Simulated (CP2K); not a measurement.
# CH3ClInO (SMILES C[O][In][Cl]) at GFN1-xTB

What is the energy change on altering one bond length of CH3ClInO at GFN1-xTB? Input form: an ASE script.

Program for the calculation: CP2K 2026.2.

3 further runs of the same task are left out: 1 that didn't finish, 2 set aside as unsound or not needed.

### Step 1. The system as given

The species is CH3ClInO (7 atoms), meant as a doublet with charge 0. As SMILES, `C[O][In][Cl]`. Geometry: a GFN2-xTB relaxation, a rough one for these elements and not checked as a minimum. This is one conformer, not always the lowest.

Bond lengths: C1–O2 1.377 Å, O2–In3 2.111 Å, In3–Cl4 2.413 Å, C1–H5 1.101 Å, C1–H6 1.097 Å, C1–H7 1.099 Å. Angles: C1–O2–In3 143.0°, O2–In3–Cl4 106.2°, O2–C1–H5 107.3°, O2–C1–H6 112.3°, O2–C1–H7 112.3°, H5–C1–H6 107.9°, H5–C1–H7 107.0°, H6–C1–H7 109.9°.

### Step 2. Energy and gradient at GFN1-xTB

molecule.xyz reads:

```xyz
7

C      0.086740     1.168360     0.208290
O     -0.114130    -0.141040    -0.166940
In     0.609540    -2.104210     0.110900
Cl    -0.947220    -3.562570    -1.016890
H     -0.581170     1.790530    -0.407260
H     -0.166720     1.342350     1.261770
H      1.112960     1.506590     0.010130
```

job.py reads:

```python
import numpy as np
from ase.io import read
from ase.calculators.cp2k import CP2K

atoms = read("molecule.xyz")
atoms.set_cell([14.1, 17.4, 14.3])
atoms.center()
cp2k_input = """
&FORCE_EVAL
  METHOD QS
  &DFT
    MULTIPLICITY 2
    LSD T
    &QS
      METHOD XTB
      EPS_DEFAULT 1.0E-10
      &XTB
        GFN_TYPE 1
        CHECK_ATOMIC_CHARGES F
      &END XTB
    &END QS
    &POISSON
      PERIODIC NONE
      POISSON_SOLVER ANALYTIC
    &END POISSON
    &SCF
      SCF_GUESS ATOMIC
      EPS_SCF 1.0E-06
      MAX_SCF 30
      &OT
        MINIMIZER DIIS
        PRECONDITIONER FULL_SINGLE_INVERSE
      &END OT
      &OUTER_SCF
        EPS_SCF 1.0E-06
        MAX_SCF 5
      &END OUTER_SCF
    &END SCF
    &PRINT
      &MOMENTS
        PERIODIC F
        REFERENCE COM
        MAX_MOMENT 1
      &END MOMENTS
      &MO_CUBES
        NLUMO 3
        NHOMO -1
        WRITE_CUBE F
      &END MO_CUBES
      &HIRSHFELD OFF
      &END HIRSHFELD
    &END PRINT
  &END DFT
  &SUBSYS
  &END SUBSYS
&END FORCE_EVAL
"""
calculator = CP2K(command="cp2k.psmp -s", label="mol", inp=cp2k_input, basis_set=None, basis_set_file=None, potential_file=None, pseudo_potential=None, xc=None, cutoff=None, max_scf=None, charge=None, uks=False,
            force_eval_method=None, print_level="LOW", poisson_solver=None, stress_tensor=False)
atoms.calc = calculator
e = atoms.get_potential_energy()
f = atoms.get_forces()
print(f"energy = {e:.6f} eV")
print("forces (eV/angstrom):")
for s, v in zip(atoms.get_chemical_symbols(), f):
    print(f"{s:2s} {v[0]:10.5f} {v[1]:10.5f} {v[2]:10.5f}")
```

The run is started by

```sh
$ OMP_NUM_THREADS=1 python job.py
```

The log of the run:

```text
energy = -387.275453 eV
forces (eV/angstrom):
C    -0.06698   -0.08663   -0.10740
O    -0.39818    0.23926   -0.25955
In    1.12553   -0.03447    0.72688
Cl   -0.76763   -0.53059   -0.54639
H    -0.01199    0.13786    0.02015
H     0.03089    0.13660    0.11849
H     0.08836    0.13798    0.04782
```

mol.out, shortened:

```text
CP2K| version string:                                       CP2K version 2026.2
[...]
 GLOBAL| Method name                                                        CP2K
[...]
 GLOBAL| Run type                                                   ENERGY_FORCE
[...]
 *** WARNING in qs_kind_types.F:2330 :: Information provided in the input ***
 *** file regarding BASIS for KIND <C> will be ignored!                   ***
 *** WARNING in qs_kind_types.F:2330 :: Information provided in the input ***
 *** file regarding BASIS for KIND <O> will be ignored!                   ***
 *** WARNING in qs_kind_types.F:2330 :: Information provided in the input ***
 *** file regarding BASIS for KIND <In> will be ignored!                  ***
 *** WARNING in qs_kind_types.F:2330 :: Information provided in the input ***
 *** file regarding BASIS for KIND <Cl> will be ignored!                  ***
 *** WARNING in qs_kind_types.F:2330 :: Information provided in the input ***
 *** file regarding BASIS for KIND <H> will be ignored!                   ***
[...]
                             - Atoms:                                          7
[...]
                             - Spherical basis functions:                     32
[...]
 Number of electrons:                                                         12
[...]
     1 OT DIIS     0.80E-01    0.0     0.05233905       -14.0669418836 -1.41E+01
[...]
    21 OT DIIS     0.80E-01    0.0     0.00000086       -14.2321116604 -2.21E-10
  *** SCF run converged in    21 steps ***
[...]
 TB_DIPOLE| Moment [Debye]          2.55724453       0.64860298       1.78121942
 TB_DIPOLE| Derivative [a.u.]       0.00000000       0.00000000       0.00000000
[...]
 ENERGY| Total FORCE_EVAL ( QS ) energy [hartree]            -14.232111660506785
[...]
```

It took 1.7 s on 1 thread of Arm Neoverse N1, shared host; peak memory 0.15 GiB.

### Step 3. The distorted shape, same level

molecule.xyz reads:

```xyz
7

C      0.320515     0.950594     0.423739
O      0.119645    -0.358806     0.048509
In     0.843315    -2.321976     0.326349
Cl    -0.713445    -3.780336    -0.801441
H     -0.581170     1.790530    -0.407260
H      0.067055     1.124584     1.477219
H      1.346735     1.288824     0.225579
```

run.py reads:

```python
import numpy as np
from ase.io import read
from ase.calculators.cp2k import CP2K

atoms = read("molecule.xyz")
atoms.set_cell([14.1, 17.6, 14.3])
atoms.center()
cp2k_input = """
&FORCE_EVAL
    METHOD Quickstep
    &DFT
        CHARGE 0
        MULTIPLICITY 2
        UKS T
        &QS
            METHOD XTB
            EPS_DEFAULT 1.0E-10
            &XTB
                GFN_TYPE 1
                CHECK_ATOMIC_CHARGES F
            &END XTB
        &END QS
        # no periodic images
        &POISSON
            PERIODIC NONE
            POISSON_SOLVER ANALYTIC
        &END POISSON
        # self-consistent field
        &SCF
            SCF_GUESS ATOMIC
            EPS_SCF 1.0E-06
            MAX_SCF 30
            &OT ON
                MINIMIZER DIIS
                PRECONDITIONER FULL_SINGLE_INVERSE
            &END OT
            &OUTER_SCF
                EPS_SCF 1.0E-06
                MAX_SCF 5
            &END OUTER_SCF
        &END SCF
        &PRINT
            &MOMENTS
                PERIODIC F
                REFERENCE COM
                MAX_MOMENT 1
            &END MOMENTS
            &MO_CUBES
                NLUMO 3
                NHOMO -1
                WRITE_CUBE F
            &END MO_CUBES
            &HIRSHFELD OFF
            &END HIRSHFELD
        &END PRINT
    &END DFT
    &SUBSYS
    &END SUBSYS
&END FORCE_EVAL
"""
cp2k = CP2K(command="cp2k.psmp -s", label="calc", inp=cp2k_input, basis_set=None, basis_set_file=None, potential_file=None, pseudo_potential=None, xc=None, cutoff=None, max_scf=None, charge=None, uks=False,
            force_eval_method=None, print_level="LOW", poisson_solver=None, stress_tensor=False)
atoms.calc = cp2k
print("E / eV:", round(atoms.get_potential_energy(), 6))
forces = atoms.get_forces()
print(np.array2string(forces, precision=5, suppress_small=True))
print("largest force / (eV/A): %.4f" % np.linalg.norm(forces, axis=1).max())
```

The run is started by

```sh
$ OMP_NUM_THREADS=1 python run.py
```

The log of the run:

```text
E / eV: -386.18045
[[-1.93884  0.50762 -1.98598]
 [-0.40385  1.63343 -0.08121]
 [ 1.15089 -0.08173  0.73418]
 [-0.78464 -0.54406 -0.55819]
 [ 2.4597  -2.1815   2.28208]
 [-0.23413  0.3336  -0.18835]
 [-0.24913  0.33263 -0.20252]]
largest force / (eV/A): 4.0021
```

calc.out, shortened:

```text
CP2K| version string:                                       CP2K version 2026.2
[...]
 GLOBAL| Method name                                                        CP2K
[...]
 GLOBAL| Run type                                                   ENERGY_FORCE
[...]
 *** WARNING in qs_kind_types.F:2330 :: Information provided in the input ***
 *** file regarding BASIS for KIND <C> will be ignored!                   ***
 *** WARNING in qs_kind_types.F:2330 :: Information provided in the input ***
 *** file regarding BASIS for KIND <O> will be ignored!                   ***
 *** WARNING in qs_kind_types.F:2330 :: Information provided in the input ***
 *** file regarding BASIS for KIND <In> will be ignored!                  ***
 *** WARNING in qs_kind_types.F:2330 :: Information provided in the input ***
 *** file regarding BASIS for KIND <Cl> will be ignored!                  ***
 *** WARNING in qs_kind_types.F:2330 :: Information provided in the input ***
 *** file regarding BASIS for KIND <H> will be ignored!                   ***
[...]
                             - Atoms:                                          7
[...]
                             - Spherical basis functions:                     32
[...]
 Number of electrons:                                                         12
[...]
     1 OT DIIS     0.80E-01    0.0     0.05325824       -14.0300424459 -1.40E+01
[...]
    20 OT DIIS     0.80E-01    0.0     0.00000076       -14.1918710372 -1.36E-10
  *** SCF run converged in    20 steps ***
[...]
 TB_DIPOLE| Moment [Debye]          2.64776935       0.53026315       1.87680022
 TB_DIPOLE| Derivative [a.u.]       0.00000000       0.00000000       0.00000000
[...]
 ENERGY| Total FORCE_EVAL ( QS ) energy [hartree]            -14.191871037274531
[...]
```

It took 1.7 s on 1 thread of Arm Neoverse N1, shared host; peak memory 0.15 GiB.

### Step 4. Summary of results

Level: GFN1-xTB.

| quantity | value |
| --- | --- |
| first shape: total energy | -14.23211 Eh |
| first shape: dipole moment (from atomic charges alone) | 3.18 D |
| first shape: HOMO energy (highest over α and β) | -10.63 eV |
| first shape: dispersion energy | -4.90 kJ/mol |
| distorted shape: total energy | -14.19187 Eh |
| distorted shape: dipole moment (from atomic charges alone) | 3.29 D |
| distorted shape: HOMO energy (highest over α and β) | -10.70 eV |
| distorted shape: dispersion energy | -5.34 kJ/mol |
| energy change with the C1–H5 bond stretched from 1.101 to 1.486 Å | 1.095 eV |

**Reading.** With the C1–H5 bond stretched from 1.101 to 1.486 Å the energy rises by 1.10 eV (106 kJ/mol). The first shape isn't relaxed at this level, so the change isn't measured from a minimum. The dipole (first shape) comes from point charges on the atoms alone, without atomic dipoles, so it is partial. The dipole (distorted shape) comes from point charges on the atoms alone, without atomic dipoles, so it is partial.
